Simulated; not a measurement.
# Si2GeH7NClF: a short trajectory

Computed with an electronic-structure code, Gaussian basis. Level: revPBE/6-31G*.

### Step 1. Structure used throughout

An earlier PBE0-D4/def2-TZVP relaxation fixed the geometry.

SMILES `[F][GeH]([Cl])[N]([SiH3])[SiH3]`, 13 atoms, charge 0, spin multiplicity 1.

Atoms are counted from 1 here; the program's logs count them from 0.

Bond lengths: F1–Ge2 1.730 Å, Ge2–Cl3 2.135 Å, Ge2–N4 1.810 Å, Ge2–H7 1.525 Å, N4–Si5 1.747 Å, N4–Si6 1.739 Å, Si5–H8 1.488 Å, Si5–H9 1.483 Å, Si5–H10 1.483 Å, Si6–H11 1.485 Å, Si6–H12 1.485 Å, Si6–H13 1.489 Å. Angles: F1–Ge2–Cl3 106.0°, F1–Ge2–N4 104.1°, F1–Ge2–H7 109.4°, Cl3–Ge2–N4 111.4°, Cl3–Ge2–H7 109.4°, N4–Ge2–H7 115.9°, Ge2–N4–Si5 120.5°, Ge2–N4–Si6 119.1°, Si5–N4–Si6 120.2°, N4–Si5–H8 105.3°, N4–Si5–H9 111.6°, N4–Si5–H10 111.4°, H8–Si5–H9 109.3°, H8–Si5–H10 109.6°, H9–Si5–H10 109.5°, N4–Si6–H11 110.6°, N4–Si6–H12 111.9°, N4–Si6–H13 106.7° and more.

### Step 2. The run

Contents of in.yaml:

```yaml
crystal:
  periodic: [false, false, false]
  atoms:
    - {symbol: F, position_ang: [2.063480, 0.671243, 1.707920]}
    - {symbol: Ge, position_ang: [1.488615, 0.936637, 0.098314]}
    - {symbol: Cl, position_ang: [0.971994, 3.005379, -0.008787]}
    - {symbol: N, position_ang: [0.022747, -0.117564, -0.026789]}
    - {symbol: Si, position_ang: [-0.697722, -0.805993, 1.407965]}
    - {symbol: Si, position_ang: [-0.758572, -0.298383, -1.569991]}
    - {symbol: H, position_ang: [2.608270, 0.641093, -0.893597]}
    - {symbol: H, position_ang: [-1.965256, -1.435388, 0.948921]}
    - {symbol: H, position_ang: [0.174162, -1.841920, 2.012868]}
    - {symbol: H, position_ang: [-0.997322, 0.238688, 2.417127]}
    - {symbol: H, position_ang: [-0.939188, -1.735040, -1.899242]}
    - {symbol: H, position_ang: [-2.083977, 0.369822, -1.600959]}
    - {symbol: H, position_ang: [0.133268, 0.336527, -2.579050]}
basis:
  gaussian: {orbitals: "6-31G*"}
hamiltonian: {xc: {name: revPBE}}
md: {timestep: 1 fs, n_steps: 50, ensemble: nve, temperature: 1500, initial_velocities: maxwell_boltzmann, seed: 493}
```

Run with:

```
dft run in.yaml --threads 2 --pin off --events-out ev --progress --plain --max-ram 32768MiB --backend cpu
```

What time and memory should one allow on 2 threads of AMD EPYC 7R13, shared host?

About 5.7 min, with a peak of 0.66 GiB.
